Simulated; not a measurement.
# Hf2O: one candidate structure, part 2 of 3

Where does Hf2O go from the start given, AlB2 type (P6/mmm, No. 191)?

DFT PBE, scalar-relativistic, plane waves, PAW.

**3. A loose first relaxation**

Input file input.yaml:

```yaml
crystal:
  lattice:
    - [3.6038056271, 0.0, 0.0]
    - [-1.8019028136, 3.1209872234, 0.0]
    - [0.0, 0.0, 3.8911522552]
  atoms:
    - { symbol: Hf, position: [0.3333333333, 0.6666666667, 0.5] }
    - { symbol: Hf, position: [0.6666666667, 0.3333333333, 0.5] }
    - { symbol: O, position: [0.0, 0.0, 0.0] }
basis:
  ecutwfc: 420
kpoints:
  mp_grid: { grid: [6, 6, 4] }
hamiltonian:
  xc: pbe
scf:
  occupations: { method: gaussian, width: 0.1 }
  lower_state_search: "off"
output:
  forces: true
  stress: true
  eigenvalues: true
relax:
  adjacent_minimum: "off"
  f_tol: 0.04
  max_steps: 70
  cell: { stress_tol: 0.4 }
```

Run with:

```console
dft run input.yaml --threads 1 --pin off --max-ram 2560MiB --backend cpu --events-out ev --progress --plain --runs-dir out
```

The program printed:

```text
Warning: RAYON_NUM_THREADS=1 ignored (pool sized by the plan → 1); use --threads N
Engine: dft, x86_64-unknown-linux-gnu
Pseudopotentials: kind: paw
Pseudopotential: Hf, paw, valence charge 26, recommended cutoff 420 eV (normal), Hf.paw
Pseudopotential: O, paw, valence charge 6, recommended cutoff 420 eV (normal), O.paw
Functional definition: PBE
  parameter kappa = 0.804
  parameter beta = 0.06672455060314922
  exchange = pbe_x(kappa = kappa, mu = beta*pi^2/3)
  correlation = pbe_c(beta = beta)
Crystal: 3 atoms, lattice volume = 43.765 Å³
Basis set: ecut = 420 eV, 853 PW (Γ), exchange–correlation on 50×50×54 points (8 copies of the dense FFT grid, shifted against one another)
Bands: 35, of which v1, the nominal top of the filled ones, is band 29 counted from 1 (28 counted from 0)
Symmetry: 24 space group operations
Space group: P6/mmm (ITA 191), of the structure as read, at distance tolerance 3.5e-5 Å
k-points: 21 of 144
Non-local potential: Hf, projectors of the file, l = 0: 3, l = 1: 2, l = 2: 2, l = 3: 3
Non-local potential: O, projectors of the file, l = 0: 2, l = 1: 2, l = 2: 1
PAW form: soft (Blöchl's): semilocal exchange-correlation on the pseudo side does not see the compensation charge
PAW one-centre angular grid: Hf, 590 points (default); XC on 64 Gauss nodes
PAW one-centre angular grid: O, 110 points (default); XC on 64 Gauss nodes
Initial density: superposition of atomic densities (neutral atoms: chi_scale 0, normalization atom), corrected by the library's trained network
Initial wavefunctions: pseudopotential atomic-orbital guess
Functional: x = pbe(κ = 0.804, μ = 0.2195149727645171), c = pbe(β = 0.06672455060314922)
SCF iter   1: F=—  HF=-31996.213823 eV  |F-HF|=—  |Δ(HF+E_count)|=         —  Δρ=3.35e-2  dr2=3.74e-1  ethr=1.77e-3  ⟨swp⟩=5.8  Hψ=3457  notcnv=0  defer=2
preconditioner: auto → Kerker (q_TF=auto, 2.859 Å⁻¹)  [metal: Δε(μ)=0.006 eV  Ē_g=17.372 eV  σ=0.100 eV  W_gap=0.03  n_scr=20 (ndim 8)  ℏωp=41.2 eV  f_vac=0.004  D(μ)=5.84/eV (n_scr^D=84)]
SCF iter   2: F=—  HF=-31996.117898 eV  |F-HF|=—  |Δ(HF+E_count)|=   9.59e-2  Δρ=1.91e-2  dr2=1.36e-1  ethr=6.45e-4  ⟨swp⟩=2.3  Hψ=1085  notcnv=0  defer=21
SCF iter   3: F=—  HF=-31996.097044 eV  |F-HF|=—  |Δ(HF+E_count)|=   2.09e-2  Δρ=4.41e-3  dr2=8.00e-3  ethr=2.34e-4  ⟨swp⟩=2.4  Hψ=1256  notcnv=0  defer=21
SCF iter   4: F=—  HF=-31996.087844 eV  |F-HF|=—  |Δ(HF+E_count)|=   9.20e-3  Δρ=3.26e-3  dr2=3.85e-3  ethr=1.38e-5  ⟨swp⟩=3.3  Hψ=1658  notcnv=0  defer=21
SCF iter   5: F=—  HF=-31996.087509 eV  |F-HF|=—  |Δ(HF+E_count)|=   3.35e-4  Δρ=8.91e-4  dr2=3.38e-4  ethr=6.64e-6  ⟨swp⟩=2.1  Hψ=1158  notcnv=0  defer=21
SCF iter   6: F=—  HF=-31996.087490 eV  |F-HF|=—  |Δ(HF+E_count)|=   1.89e-5  Δρ=2.48e-4  dr2=2.44e-5  ethr=5.84e-7  ⟨swp⟩=2.7  Hψ=1321  notcnv=0  defer=21
SCF iter   7: F=—  HF=-31996.087421 eV  |F-HF|=—  |Δ(HF+E_count)|=   6.90e-5  Δρ=8.45e-5  dr2=3.57e-6  ethr=4.21e-8  ⟨swp⟩=3.6  Hψ=1503  notcnv=0  defer=21
SCF iter   8: F=—  HF=-31996.087421 eV  |F-HF|=—  |Δ(HF+E_count)|=   8.26e-7  Δρ=2.16e-5  dr2=3.09e-7  ethr=6.16e-9  ⟨swp⟩=2.9  Hψ=1311  notcnv=0  defer=21
SCF iter   9: F=-31996.087421 eV  HF=-31996.087421 eV  |F-HF|=4.31e-8  |Δ(HF+E_count)|=   5.00e-8  Δρ=9.57e-6  dr2=6.89e-8  ethr=1.72e-10  ⟨swp⟩=16.0  Hψ=5345  notcnv=0
SCF 1 converged in 9 iterations: F = -31996.087421 eV  dr2 = 6.89e-8
relax step   1: F+E_penalty+E_count = -31996.08742054 eV  Δ(F+E_penalty+E_count) = +0.000e0 eV  max|allowed force component| = 2.591e-16 eV/Å  Δτ_max = 0.0000 Å  P = +69.229 GPa  Ω = 43.765 Å³  (9 SCF iters, dr2 threshold 1.00e-7 eV, accepted)
Crystal: 3 atoms, lattice volume = 47.693 Å³
Basis set: ecut = 420 eV, 913 PW (Γ), exchange–correlation on 50×50×54 points (8 copies of the dense FFT grid, shifted against one another)
Initial density: handed on by an earlier stage of this run
Initial wavefunctions: those handed on with the density
iter 1 solved again at ethr=2.71e-3 eV; its pass at ethr=3.10e-3 eV (dr2=1.57e0 eV) is discarded
SCF iter   1: F=—  HF=-31998.742478 eV  |F-HF|=—  |Δ(HF+E_count)|=         —  Δρ=4.26e-2  dr2=1.58e0  ethr=2.71e-3  ⟨swp⟩=1.0  Hψ=4089  notcnv=0
preconditioner: auto → LDOS  [metal: Δε(μ)=0.056 eV  Ē_g=16.865 eV  σ=0.100 eV  W_gap=0.31  n_scr=20 (ndim 8)  ℏωp=39.5 eV  f_vac=0.030  D(μ)=6.54/eV (n_scr^D=84)  β→1.0]
SCF iter   2: F=—  HF=-31998.509611 eV  |F-HF|=—  |Δ(HF+E_count)|=   2.33e-1  Δρ=1.62e-2  dr2=1.31e-1  ethr=2.71e-3  ⟨swp⟩=2.0  Hψ=856  notcnv=0
SCF iter   3: F=—  HF=-31998.509050 eV  |F-HF|=—  |Δ(HF+E_count)|=   5.61e-4  Δρ=8.50e-3  dr2=5.08e-2  ethr=2.26e-4  ⟨swp⟩=2.0  Hψ=1585  notcnv=0  defer=23
SCF iter   4: F=—  HF=-31998.501772 eV  |F-HF|=—  |Δ(HF+E_count)|=   7.28e-3  Δρ=2.14e-3  dr2=1.85e-3  ethr=8.77e-5  ⟨swp⟩=2.8  Hψ=1306  notcnv=0  defer=23
SCF iter   5: F=—  HF=-31998.501745 eV  |F-HF|=—  |Δ(HF+E_count)|=   2.62e-5  Δρ=9.14e-4  dr2=2.93e-4  ethr=3.19e-6  ⟨swp⟩=2.0  Hψ=1331  notcnv=0  defer=23
SCF iter   6: F=—  HF=-31998.501547 eV  |F-HF|=—  |Δ(HF+E_count)|=   1.98e-4  Δρ=3.73e-4  dr2=4.07e-5  ethr=5.05e-7  ⟨swp⟩=2.0  Hψ=1325  notcnv=0  defer=23
SCF iter   7: F=—  HF=-31998.501491 eV  |F-HF|=—  |Δ(HF+E_count)|=   5.62e-5  Δρ=1.15e-4  dr2=3.78e-6  ethr=7.02e-8  ⟨swp⟩=2.0  Hψ=1152  notcnv=0  defer=23
SCF iter   8: F=-31998.501492 eV  HF=-31998.501492 eV  |F-HF|=3.55e-9  |Δ(HF+E_count)|=   1.29e-6  Δρ=3.47e-5  dr2=2.32e-7  ethr=5.17e-10  ⟨swp⟩=8.2  Hψ=4306  notcnv=0
SCF 2 converged in 8 iterations: F = -31998.501492 eV  dr2 = 2.32e-7
relax step   2: F+E_penalty+E_count = -31998.50149248 eV  Δ(F+E_penalty+E_count) = -2.414e0 eV  max|allowed force component| = 2.467e-17 eV/Å  Δτ_max = 0.0000 Å  P = +40.139 GPa  Ω = 47.693 Å³  energy of the carried Pulay correction = -2.453e-2 eV  (8 SCF iters, dr2 threshold 3.00e-7 eV, accepted)
Crystal: 3 atoms, lattice volume = 50.571 Å³
Basis set: ecut = 420 eV, 997 PW (Γ), exchange–correlation on 50×50×54 points (8 copies of the dense FFT grid, shifted against one another)
iter 1 solved again at ethr=1.68e-3 eV; its pass at ethr=3.10e-3 eV (dr2=9.77e-1 eV) is discarded
SCF iter   1: F=—  HF=-32000.467992 eV  |F-HF|=—  |Δ(HF+E_count)|=         —  Δρ=3.16e-2  dr2=9.76e-1  ethr=1.68e-3  ⟨swp⟩=1.2  Hψ=4211  notcnv=0
preconditioner: auto → Kerker (q_TF=auto, 2.791 Å⁻¹)  [metal: Δε(μ)=0.088 eV  Ē_g=16.541 eV  σ=0.100 eV  W_gap=0.44  n_scr=20 (ndim 8)  ℏωp=38.4 eV  f_vac=0.000  D(μ)=5.15/eV (n_scr^D=70)]
SCF iter   2: F=—  HF=-32000.346076 eV  |F-HF|=—  |Δ(HF+E_count)|=   1.22e-1  Δρ=1.73e-2  dr2=3.41e-1  ethr=1.68e-3  ⟨swp⟩=1.8  Hψ=781  notcnv=0
SCF iter   3: F=—  HF=-32000.297119 eV  |F-HF|=—  |Δ(HF+E_count)|=   4.90e-2  Δρ=5.07e-3  dr2=2.08e-2  ethr=5.88e-4  ⟨swp⟩=2.0  Hψ=1382  notcnv=0  defer=12
SCF iter   4: F=—  HF=-32000.276321 eV  |F-HF|=—  |Δ(HF+E_count)|=   2.08e-2  Δρ=3.77e-3  dr2=6.80e-3  ethr=3.59e-5  ⟨swp⟩=2.9  Hψ=1510  notcnv=0  defer=12
SCF iter   5: F=—  HF=-32000.276083 eV  |F-HF|=—  |Δ(HF+E_count)|=   2.38e-4  Δρ=1.46e-3  dr2=9.95e-4  ethr=1.17e-5  ⟨swp⟩=2.0  Hψ=1330  notcnv=0  defer=12
SCF iter   6: F=—  HF=-32000.275639 eV  |F-HF|=—  |Δ(HF+E_count)|=   4.44e-4  Δρ=6.10e-4  dr2=9.99e-5  ethr=1.71e-6  ⟨swp⟩=3.0  Hψ=1426  notcnv=0  defer=12
SCF iter   7: F=—  HF=-32000.275429 eV  |F-HF|=—  |Δ(HF+E_count)|=   2.11e-4  Δρ=2.09e-4  dr2=1.61e-5  ethr=1.72e-7  ⟨swp⟩=3.4  Hψ=1793  notcnv=0  defer=12
SCF iter   8: F=—  HF=-32000.275426 eV  |F-HF|=—  |Δ(HF+E_count)|=   2.16e-6  Δρ=6.29e-5  dr2=1.51e-6  ethr=2.77e-8  ⟨swp⟩=2.0  Hψ=1108  notcnv=0  defer=12
SCF iter   9: F=-32000.275426 eV  HF=-32000.275426 eV  |F-HF|=1.15e-7  |Δ(HF+E_count)|=   4.69e-7  Δρ=1.97e-5  dr2=1.32e-7  ethr=5.17e-10  ⟨swp⟩=9.9  Hψ=3941  notcnv=0
SCF 3 converged in 9 iterations: F = -32000.275426 eV  dr2 = 1.32e-7
relax step   3: F+E_penalty+E_count = -32000.27542584 eV  Δ(F+E_penalty+E_count) = -1.774e0 eV  max|allowed force component| = 1.419e-16 eV/Å  Δτ_max = 0.0000 Å  P = +23.114 GPa  Ω = 50.571 Å³  energy of the carried Pulay correction = -4.340e-2 eV  (9 SCF iters, dr2 threshold 3.00e-7 eV, accepted)
[... from here on, the SCF cycles and remarks between the steps are left out ...]
relax step   4: F+E_penalty+E_count = -32001.66916684 eV  Δ(F+E_penalty+E_count) = -1.394e0 eV  max|allowed force component| = 1.049e-16 eV/Å  Δτ_max = 0.0000 Å  P = +13.529 GPa  Ω = 51.962 Å³  energy of the carried Pulay correction = -5.501e-2 eV  (8 SCF iters, dr2 threshold 3.00e-7 eV, accepted)
relax step   5: F+E_penalty+E_count = -32002.71038296 eV  Δ(F+E_penalty+E_count) = -1.041e0 eV  max|allowed force component| = 1.049e-16 eV/Å  Δτ_max = 0.0000 Å  P = +7.114 GPa  Ω = 52.036 Å³  energy of the carried Pulay correction = -5.951e-2 eV  (9 SCF iters, dr2 threshold 3.00e-7 eV, accepted)
relax step   6: F+E_penalty+E_count = -32003.41391970 eV  Δ(F+E_penalty+E_count) = -7.035e-1 eV  max|allowed force component| = 2.197e-17 eV/Å  Δτ_max = 0.0000 Å  P = +4.227 GPa  Ω = 51.100 Å³  energy of the carried Pulay correction = -5.846e-2 eV  (8 SCF iters, dr2 threshold 3.00e-7 eV, accepted)
relax step   7: F+E_penalty+E_count = -32003.93006235 eV  Δ(F+E_penalty+E_count) = -5.161e-1 eV  max|allowed force component| = 2.544e-17 eV/Å  Δτ_max = 0.0000 Å  P = -4.269 GPa  Ω = 52.096 Å³  energy of the carried Pulay correction = -6.830e-2 eV  (9 SCF iters, dr2 threshold 3.00e-7 eV, accepted)
relax step   8: F+E_penalty+E_count = -32003.99493332 eV  Δ(F+E_penalty+E_count) = -6.487e-2 eV  max|allowed force component| = 3.855e-18 eV/Å  Δτ_max = 0.0000 Å  P = -1.523 GPa  Ω = 50.132 Å³  energy of the carried Pulay correction = -6.065e-2 eV  (9 SCF iters, dr2 threshold 3.00e-7 eV, accepted)
relax step   9: F+E_penalty+E_count = -32004.01072082 eV  Δ(F+E_penalty+E_count) = -1.579e-2 eV  max|allowed force component| = 8.481e-18 eV/Å  Δτ_max = 0.0000 Å  P = -0.590 GPa  Ω = 50.130 Å³  energy of the carried Pulay correction = -5.978e-2 eV  (6 SCF iters, dr2 threshold 3.00e-7 eV, accepted)
relax step  10: F+E_penalty+E_count = -32004.01213079 eV  Δ(F+E_penalty+E_count) = -1.410e-3 eV  max|allowed force component| = 1.388e-17 eV/Å  Δτ_max = 0.0000 Å  P = +0.011 GPa  Ω = 49.933 Å³  energy of the carried Pulay correction = -5.873e-2 eV  (6 SCF iters, dr2 threshold 3.00e-7 eV, accepted)
relax step  11: F+E_penalty+E_count = -32004.47434911 eV  Δ(F+E_penalty+E_count) = -4.622e-1 eV  max|allowed force component| = 1.542e-17 eV/Å  Δτ_max = 0.0000 Å  P = +8.831 GPa  Ω = 49.933 Å³  stress off target by 1.28e1 GPa  SCF on the basis re-selected at this cell (its energy is not comparable with the rows above)  (9 SCF iters)
relax step  12: F+E_penalty+E_count = -32004.61309650 eV  Δ(F+E_penalty+E_count) = -1.387e-1 eV  max|allowed force component| = 9.252e-18 eV/Å  Δτ_max = 0.0000 Å  P = +4.020 GPa  Ω = 52.472 Å³  energy of the carried Pulay correction = -5.786e-3 eV  (9 SCF iters, dr2 threshold 3.00e-7 eV, accepted)
relax step  13: F+E_penalty+E_count = -32004.65535918 eV  Δ(F+E_penalty+E_count) = -4.226e-2 eV  max|allowed force component| = 1.542e-17 eV/Å  Δτ_max = 0.0000 Å  P = +0.680 GPa  Ω = 54.751 Å³  energy of the carried Pulay correction = -1.296e-2 eV  (9 SCF iters, dr2 threshold 3.00e-7 eV, accepted)
relax step  14: F+E_penalty+E_count = -32004.65729478 eV  Δ(F+E_penalty+E_count) = -1.936e-3 eV  max|allowed force component| = 1.079e-17 eV/Å  Δτ_max = 0.0000 Å  P = +0.063 GPa  Ω = 55.300 Å³  energy of the carried Pulay correction = -1.498e-2 eV  (7 SCF iters, dr2 threshold 3.00e-7 eV, accepted)
iter 1 solved again at ethr=2.35e-7 eV; its pass at ethr=3.10e-3 eV (dr2=1.36e-4 eV) is discarded
SCF iter   1: F=—  HF=-32004.674290 eV  |F-HF|=—  |Δ(HF+E_count)|=         —  Δρ=8.69e-4  dr2=1.23e-4  ethr=2.35e-7  ⟨swp⟩=3.0  Hψ=4310  notcnv=0
preconditioner: auto → Kerker (q_TF=auto, 2.750 Å⁻¹)  [metal: Δε(μ)=0.044 eV  Ē_g=16.268 eV  σ=0.100 eV  W_gap=0.24  n_scr=26 (ndim 8)  ℏωp=36.7 eV  f_vac=0.000  D(μ)=4.32/eV (n_scr^D=44)]
SCF iter   2: F=—  HF=-32004.674364 eV  |F-HF|=—  |Δ(HF+E_count)|=   7.43e-5  Δρ=4.17e-4  dr2=2.00e-5  ethr=2.12e-7  ⟨swp⟩=2.0  Hψ=1149  notcnv=0
SCF iter   3: F=—  HF=-32004.674418 eV  |F-HF|=—  |Δ(HF+E_count)|=   5.42e-5  Δρ=6.67e-5  dr2=6.91e-7  ethr=3.44e-8  ⟨swp⟩=2.0  Hψ=1168  notcnv=0
SCF iter   4: F=—  HF=-32004.674423 eV  |F-HF|=—  |Δ(HF+E_count)|=   4.73e-6  Δρ=3.73e-5  dr2=2.18e-7  ethr=1.19e-9  ⟨swp⟩=2.1  Hψ=1347  notcnv=0
SCF iter   5: F=—  HF=-32004.674423 eV  |F-HF|=—  |Δ(HF+E_count)|=   3.35e-7  Δρ=6.96e-6  dr2=2.19e-8  ethr=3.75e-10  ⟨swp⟩=2.0  Hψ=1166  notcnv=0
SCF iter   6: F=—  HF=-32004.674423 eV  |F-HF|=—  |Δ(HF+E_count)|=   7.53e-9  Δρ=1.75e-6  dr2=2.79e-9  ethr=3.77e-11  ⟨swp⟩=2.0  Hψ=1174  notcnv=0
SCF iter   7: F=-32004.674423 eV  HF=-32004.674423 eV  |F-HF|=7.28e-12  |Δ(HF+E_count)|=  2.18e-11  Δρ=4.20e-7  dr2=1.35e-10  ethr=3.31e-12  ⟨swp⟩=4.8  Hψ=2708  notcnv=0
SCF 15 converged in 7 iterations: F = -32004.674423 eV  dr2 = 1.35e-10
relax step  15: F+E_penalty+E_count = -32004.67442338 eV  Δ(F+E_penalty+E_count) = -1.713e-2 eV  max|allowed force component| = 3.855e-18 eV/Å  Δτ_max = 0.0000 Å  P = +0.114 GPa  Ω = 55.300 Å³  stress off target by 2.92e-1 GPa  SCF on the basis re-selected at this cell (its energy is not comparable with the rows above)  (7 SCF iters)
basis re-selected at this cell: Δ(F+E_penalty+E_count) = -1.713e-2 eV, ΔP = +0.051 GPa vs the last step (what re-selecting the basis moved, of the pressure what is left beyond the Pulay correction that the steps carried, after the strain that the cell walked since its last selection, with what the two solves' SCF thresholds leave and, on support functions, any second-order correction that the steps lacked; it is no measure of the basis error at this ecutwfc). This SCF's stress stands 2.92e-1 GPa from its target on what of the cell is left free (relax.cell.stress_tol is 4.00e-1 GPa) and its largest allowed force component is 3.85e-18 eV/Å (relax.f_tol is 4.00e-2 eV/Å): within both
SCF converged after 7 iterations
Free energy (F): -32004.674423 eV
Harris-Foulkes:  -32004.674423 eV  (|F-HF|=7.28e-12)
Internal energy: -32004.652849 eV  (E = F + TS)
E sigma→0 (E₀):  -32004.663636 eV
Entropy (-TS):   -0.021574 eV (-7.191 meV/atom)
Fermi energy:    16.243053 eV
--- Per-component energies (eV) ---
  E_band       = -56.305681
  E_kinetic    = 1023.633792
  E_local      = -11508.337783  (includes V_loc(G=0)·N_el)
  E_nonlocal   = -2440.048614
  E_hartree    = 5343.608058
  E_xc         = -673.402140
  E_vxc        = -625.632290  (∫ρ·V_xc dr)
  E_paw        = -14013.128729  (= ΣΔE_a)
  E_vpaw       = 2806.860842  (= ΣTr[D̂ρ^β])
  E_aug_tail   = 0.002205  (compensation charges beyond the density's cutoff)
  E_ewald      = -9736.979639
  E_smearing   = -0.021574  (= −TS)
  E_closure    = 0.000000  (closes the sum)
  Σ components = -32004.674423   (vs F -32004.674423, Δ=0.00e0)
--- Forces (eV/Å), atoms counted from 1 ---
  atom   1  Hf     0.00000000    -0.00000000     0.00000000
  atom   2  Hf     0.00000000     0.00000000     0.00000000
  atom   3  O      0.00000000     0.00000000     0.00000000
  max |Σ_I F_I| component: 2.31e-18 eV/Å
--- Stress (GPa, compression-positive) ---
        0.292247       0.000000       0.000000
        0.000000       0.292247       0.000000
        0.000000       0.000000      -0.241993
  P = ⅓ Tr σ = 0.1142 GPa (1.142 kbar)
--- Band table (eV; the first three rows and the last of 21) ---
  k-point 0: bands = ["-45.6287", "-45.4434", "-14.8028", "-14.8028", "-13.7877", "-13.7877", "-13.7700", "-13.5465", "-0.7080", "4.4450", "4.4533", "4.4533", "4.4604", "4.5065", "4.5065", "4.5238", "4.5238", "4.5360", "4.5479", "4.5479", "4.5923", "4.5964", "4.5998", "11.5493", "12.7838", "12.7838", "14.9949", "15.4705", "15.6233", "17.0943", "17.0943", "19.1783", "19.1783", "20.0671", "20.0671"]
  k-point 1: bands = ["-45.5886", "-45.4052", "-14.7306", "-14.7306", "-14.3650", "-14.0868", "-13.7327", "-13.7327", "-0.4549", "4.4467", "4.4626", "4.4789", "4.4873", "4.4873", "4.5126", "4.5126", "4.5322", "4.5322", "4.5341", "4.5412", "4.5412", "4.5969", "4.6005", "12.4738", "13.1849", "13.1849", "14.9437", "15.9313", "15.9313", "16.9123", "18.5319", "18.5319", "18.7530", "18.8576", "18.8576"]
  k-point 2: bands = ["-45.5481", "-45.3668", "-14.9143", "-14.6572", "-14.6572", "-14.5911", "-13.6772", "-13.6772", "-0.1859", "4.4348", "4.4480", "4.4648", "4.4901", "4.4975", "4.4975", "4.5231", "4.5231", "4.5294", "4.5294", "4.5716", "4.5716", "4.5973", "4.6013", "11.9513", "13.6568", "13.6568", "14.5549", "14.5549", "16.7003", "18.3111", "18.3111", "18.3511", "18.5806", "18.5806", "19.4252"]
  k-point 20: bands = ["-45.4581", "-45.4581", "-14.7760", "-14.7536", "-14.7536", "-14.1767", "-14.1767", "-13.5424", "-0.2103", "4.4493", "4.4493", "4.4767", "4.5063", "4.5063", "4.5240", "4.5240", "4.5241", "4.5257", "4.5257", "4.5528", "4.5740", "4.5740", "4.5791", "12.7016", "13.0455", "13.0455", "14.1173", "16.5897", "16.5897", "16.7592", "17.2230", "17.2230", "19.8893", "20.7230", "20.7230"]
--- Relaxed structure (13 steps of the walk, 13 accepted, 2 SCFs on fresh bases) ---
  F+E_penalty+E_count = -32004.67442338 eV   max|allowed force component| = 3.855e-18 eV/Å   (the final SCF, on the basis selected at the relaxed cell)
  cell:  # Å, volume = 55.3003 Å³
    - [4.7407542714061695, 3.797473725373275e-11, 0.0]
    - [-2.3703771357359718, 4.1056136321183425, 0.0]
    - [0.0, 0.0, 2.8411996907775285]
  atoms:
    - { symbol: Hf, position: [0.3333333333333332, 0.6666666666666665, 0.5] }
    - { symbol: Hf, position: [0.6666666666666665, 0.3333333333333333, 0.5] }
    - { symbol: O, position: [7.855036450166787e-35, -1.9026941061308102e-34, 0.0] }
```

Run time: 65 s. Hardware: 1 thread of Intel Xeon Platinum 8259CL at 2.50GHz (Skylake/Cascade Lake), shared host; peak memory 0.41 GiB.

The steps of the relaxation:

```csv
step,E - E(step 1) (eV/cell),largest force component (eV/Å),pressure (GPa),volume (Å³)
1,0.0000,0.0000,69.23,43.77
2,-2.4141,0.0000,40.14,47.69
3,-4.1880,0.0000,23.11,50.57
4,-5.5817,0.0000,13.53,51.96
5,-6.6230,0.0000,7.11,52.04
6,-7.3265,0.0000,4.23,51.10
7,-7.8426,0.0000,-4.27,52.10
8,-7.9075,0.0000,-1.52,50.13
9,-7.9233,0.0000,-0.59,50.13
10,-7.9247,0.0000,0.01,49.93
11,-8.3869,0.0000,8.83,49.93
12,-8.5257,0.0000,4.02,52.47
13,-8.5679,0.0000,0.68,54.75
14,-8.5699,0.0000,0.06,55.30
15,-8.5870,0.0000,0.11,55.30
```

Step 1 is the start. Steps 11, 15 each repeat the geometry before them on a plane-wave basis chosen anew, so the energy can jump there without any move.

|  | before | after | change |
| --- | --- | --- | --- |
| a (Å) | 3.604 | 4.741 | +31.5 % |
| b (Å) | 3.604 | 4.741 | +31.5 % |
| c (Å) | 3.891 | 2.841 | -27.0 % |
| volume (Å³/atom) | 14.59 | 18.43 | +26.4 % |
| shortest distance (Å) | 2.081 | 2.737 | +31.5 % |
| space group (0.01 Å) | P6/mmm | P6/mmm | same |

The run keeps the 24 symmetry operations of the start, so it could not have lowered the symmetry.

(Part 2 of 3 ends here.)
